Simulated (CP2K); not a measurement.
# CH4BNS (SMILES NBC=S): MNDO

What is the vertical singlet–triplet gap of CH4BNS at MNDO? 

The results are computed with CP2K 2026.2.

1 further run of the same task is left out (it didn't finish).

## Step 1: Starting point

CH4BNS: 8 atoms, total charge 0, spin state singlet. As SMILES, `NBC=S`. The coordinates come from a GFN2-xTB relaxation. This is one conformer, not always the lowest.

Bond lengths: N1–B2 1.375 Å, B2–C3 1.570 Å, C3–S4 1.630 Å, N1–H5 1.010 Å, N1–H6 1.006 Å, B2–H7 1.170 Å, C3–H8 1.089 Å. Angles: N1–B2–C3 117.0°, B2–C3–S4 124.1°, N1–B2–H7 121.5°, C3–B2–H7 121.6°, B2–N1–H5 120.8°, B2–N1–H6 125.6°, B2–C3–H8 120.2°, S4–C3–H8 115.7°, H5–N1–H6 113.6°.

## Step 2: Energy and gradient at MNDO

run.inp

```
&GLOBAL
   PROJECT run
   RUN_TYPE ENERGY_FORCE
   PRINT_LEVEL MEDIUM
&END GLOBAL
&FORCE_EVAL
   METHOD Quickstep
   &DFT
      &QS
         METHOD MNDO
         EPS_DEFAULT 1.0E-10
         &SE
            &COULOMB
               CUTOFF [angstrom] 50
               RC_RANGE [angstrom] 0
            &END COULOMB
            &EXCHANGE
               CUTOFF [angstrom] 50
               RC_RANGE [angstrom] 0
            &END EXCHANGE
         &END SE
      &END QS
      &POISSON
         PERIODIC NONE
         POISSON_SOLVER ANALYTIC
      &END POISSON
      &SCF
         SCF_GUESS ATOMIC
         EPS_SCF 1.0E-06
         MAX_SCF 30
         &OT
            MINIMIZER DIIS
            PRECONDITIONER FULL_ALL
         &END OT
         &OUTER_SCF
            EPS_SCF 1.0E-06
            MAX_SCF 10
         &END OUTER_SCF
      &END SCF
      &PRINT
         &MOMENTS
            PERIODIC F
            REFERENCE COM
            MAX_MOMENT 1
         &END MOMENTS
         &MO_CUBES
            NLUMO 1
            NHOMO -1
            WRITE_CUBE F
         &END MO_CUBES
         &HIRSHFELD OFF
         &END HIRSHFELD
      &END PRINT
   &END DFT
   &SUBSYS
      &CELL
         ABC 10.3 12.1 10.1
         PERIODIC NONE
      &END CELL
      &COORD
         N     -0.575930     1.043100    -0.381280
         B      0.354760     0.385680     0.388030
         C      0.436250    -1.173850     0.229080
         S     -0.518370    -2.040860    -0.767410
         H     -1.174780     0.534350    -1.016040
         H     -0.738210     2.035430    -0.383570
         H      1.053750     0.962940     1.127070
         H      1.162540    -1.746790     0.804120
      &END COORD
      &TOPOLOGY
         &CENTER_COORDINATES
         &END CENTER_COORDINATES
      &END TOPOLOGY
   &END SUBSYS
   &PRINT
      &FORCES ON
      &END FORCES
   &END PRINT
&END FORCE_EVAL
```

Run with:

```sh
$ OMP_NUM_THREADS=1 cp2k.psmp -i run.inp -o run.out
```

The log of the run:

```text
CP2K| version string:                                       CP2K version 2026.2
[...]
 GLOBAL| Method name                                                        CP2K
[...]
 GLOBAL| Run type                                                   ENERGY_FORCE
[...]
                             - Atoms:                                          8
[...]
                             - Spherical basis functions:                     20
[...]
 Number of electrons:                                                         22
[...]
     1 OT DIIS     0.15E+00    0.0     0.40375510       -21.0160120725 -2.10E+01
[...]
     9 OT DIIS     0.15E+00    0.0     0.00000061       -25.3992280811 -2.82E-10
  *** SCF run converged in     9 steps ***
  Core-core repulsion energy [eV]:                           1188.82423655066827
  Core Hamiltonian energy [eV]:                             -1097.08915911793042
  Two-electron integral energy [eV]:                        -1565.76644481313224
  Electronic energy [eV]:                                   -1879.97238152449631
  Total energy [eV]:                                         -691.14814497382815
  Atomic reference energy [eV]:                               691.13219586986281
  Heat of formation [kcal/mol]:                                -0.36779510401053
[...]
 SE_DIPOLE| Moment [Debye]          0.18815148      -2.35044646      -0.14478207
 SE_DIPOLE| Derivative [a.u.]       0.00000000       0.00000000       0.00000000
 *** WARNING in qs_scf_post_se.F:140 :: Printing of MO cube files not ***
 *** implemented for Semi-Empirical method.                           ***
 ENERGY| Total FORCE_EVAL ( QS ) energy [hartree]            -25.399228081069090
 FORCES| Atomic forces [hartree/bohr]
 FORCES|   Atom     x               y               z               |f|
 FORCES|      1 -4.78736728E-03  3.64999782E-03 -3.97611094E-03   7.21462596E-03
 FORCES|      2 -6.60653471E-04 -2.05632659E-02 -3.78041603E-03   2.09183152E-02
 FORCES|      3 -4.45729358E-02 -2.37169149E-02 -4.39097439E-02   6.69126615E-02
 FORCES|      4  4.24076501E-02  3.52504293E-02  4.38311526E-02   7.04426824E-02
 FORCES|      5  2.79512430E-03  1.14662689E-02  4.32060063E-03   1.25680401E-02
 FORCES|      6  2.75472430E-03 -1.00615590E-02  1.07675594E-03   1.04872722E-02
 FORCES|      7 -1.24541514E-03 -7.87088048E-04 -1.26630326E-03   1.94270184E-03
 FORCES|      8  3.30887298E-03  4.76213183E-03  3.70406491E-03   6.88088924E-03
 FORCES| Sum     6.93889390E-16 -5.06539255E-16  2.08166817E-17
 FORCES| Total atomic force                                       8.59358969E-16
[...]
```

It took 1.6 s on 1 thread of Intel Xeon Platinum 8259CL at 2.50GHz (Skylake/Cascade Lake), shared host; peak memory 0.19 GiB.

## Step 3: The triplet

molecule.inp

```
&GLOBAL
  PROJECT_NAME molecule
  RUN_TYPE ENERGY_FORCE
  PRINT_LEVEL MEDIUM
&END GLOBAL

&FORCE_EVAL
  METHOD QS
  &DFT
    CHARGE 0
    MULTIPLICITY 3
    UNRESTRICTED_KOHN_SHAM T
    &QS
      METHOD MNDO
      EPS_DEFAULT 1.0E-10
      &SE
        &COULOMB
          CUTOFF [angstrom] 50
          RC_RANGE [angstrom] 0
        &END COULOMB
        &EXCHANGE
          CUTOFF [angstrom] 50
          RC_RANGE [angstrom] 0
        &END EXCHANGE
      &END SE
    &END QS
    &POISSON
      PERIODIC NONE
      POISSON_SOLVER ANALYTIC
    &END POISSON
    # self-consistent field
    &SCF
      SCF_GUESS ATOMIC
      EPS_SCF 1.0E-06
      MAX_SCF 100
      &DIAGONALIZATION
        ALGORITHM STANDARD
      &END DIAGONALIZATION
      &MIXING
        METHOD DIRECT_P_MIXING
        ALPHA 0.4
      &END MIXING
    &END SCF
    &PRINT
      &MOMENTS
        PERIODIC F
        REFERENCE COM
        MAX_MOMENT 1
      &END MOMENTS
      &MO ON
        ENERGIES T
        OCCUPATION_NUMBERS T
        NDIGITS 6
        &EACH
          QS_SCF 0
        &END EACH
        ADD_LAST NUMERIC
      &END MO
      &HIRSHFELD OFF
      &END HIRSHFELD
    &END PRINT
  &END DFT
  &SUBSYS
    &CELL
      ABC [angstrom] 10.3 12.1 10.1
      PERIODIC NONE
    &END CELL
    &COORD
      N     -0.575930     1.043100    -0.381280
      B      0.354760     0.385680     0.388030
      C      0.436250    -1.173850     0.229080
      S     -0.518370    -2.040860    -0.767410
      H     -1.174780     0.534350    -1.016040
      H     -0.738210     2.035430    -0.383570
      H      1.053750     0.962940     1.127070
      H      1.162540    -1.746790     0.804120
    &END COORD
    &TOPOLOGY
      &CENTER_COORDINATES
      &END CENTER_COORDINATES
    &END TOPOLOGY
  &END SUBSYS
  &PRINT
    &FORCES ON
    &END FORCES
  &END PRINT
&END FORCE_EVAL
```

Run with:

```sh
$ OMP_NUM_THREADS=1 cp2k.psmp -i molecule.inp -o molecule.out
```

The log of the run:

```text
CP2K| version string:                                       CP2K version 2026.2
[...]
 GLOBAL| Method name                                                        CP2K
[...]
 GLOBAL| Run type                                                   ENERGY_FORCE
[...]
                             - Atoms:                                          8
[...]
                             - Spherical basis functions:                     20
[...]
 Number of electrons:                                                         12
[...]
     1 P_Mix/Diag. 0.40E+00    0.0     0.40530950       -19.5666450808 -1.96E+01
[...]
    24 DIIS/Diag.  0.44E-06    0.0     0.00000072       -25.3810997924 -3.08E-12
  *** SCF run converged in    24 steps ***
  Core-core repulsion energy [eV]:                           1188.82423655066827
  Core Hamiltonian energy [eV]:                             -1092.79156644778823
  Two-electron integral energy [eV]:                        -1573.37503851093516
  Electronic energy [eV]:                                   -1879.47908570325603
  Total energy [eV]:                                         -690.65484915258764
  Atomic reference energy [eV]:                               691.13219586986281
  Heat of formation [kcal/mol]:                                11.00787767827647
[...]
 SE_DIPOLE| Moment [Debye]          0.90295366      -1.02571483       0.69649298
 SE_DIPOLE| Derivative [a.u.]       0.00000000       0.00000000       0.00000000
 ENERGY| Total FORCE_EVAL ( QS ) energy [hartree]            -25.381099792402843
 FORCES| Atomic forces [hartree/bohr]
 FORCES|   Atom     x               y               z               |f|
 FORCES|      1 -1.20822503E-02  7.70671573E-03 -1.00856902E-02   1.75241373E-02
 FORCES|      2  5.08166209E-03 -3.73973236E-02 -9.25361831E-04   3.77523429E-02
 FORCES|      3 -6.92504370E-03  2.19428568E-02 -2.88107214E-03   2.31893461E-02
 FORCES|      4  9.03111534E-03  1.93432359E-03  8.54871564E-03   1.25850384E-02
 FORCES|      5  3.57386810E-03  1.43798978E-02  5.42920883E-03   1.57806940E-02
 FORCES|      6  2.45688938E-03 -1.07099309E-02  6.85111507E-04   1.10094642E-02
 FORCES|      7 -1.25589046E-03 -1.62929899E-03 -1.44408277E-03   2.51341423E-03
 FORCES|      8  1.19649522E-04  3.77275955E-03  6.73170997E-04   3.83421307E-03
 FORCES| Sum     1.11022302E-16 -4.68375339E-16 -4.78783679E-16
 FORCES| Total atomic force                                       6.78922102E-16
[...]
```

It took 1.4 s on 1 thread of Intel Xeon Platinum 8259CL at 2.50GHz (Skylake/Cascade Lake), shared host; peak memory 0.19 GiB.

## Step 4: Summary of results

Level: MNDO.

| quantity | value |
| --- | --- |
| singlet: total energy | -25.39923 Eh |
| singlet: dipole moment | 2.36 D |
| singlet: heat of formation at this unrelaxed shape | -0.4 kcal/mol |
| singlet: largest force on an atom | 3.622 eV/Å |
| triplet: total energy | -25.38110 Eh |
| triplet: dipole moment | 1.53 D |
| triplet: HOMO energy (highest over α and β) | -8.62 eV |
| triplet: heat of formation at this unrelaxed shape | 11.0 kcal/mol |
| triplet: largest force on an atom | 1.941 eV/Å |
| vertical energy of the triplet above the singlet | 0.493 eV |

In words: At this shape the triplet lies 0.49 eV (11.4 kcal/mol) above the singlet. The largest force (singlet) is 3.62 eV/Å: the shape isn't a stationary point for this species at this level.
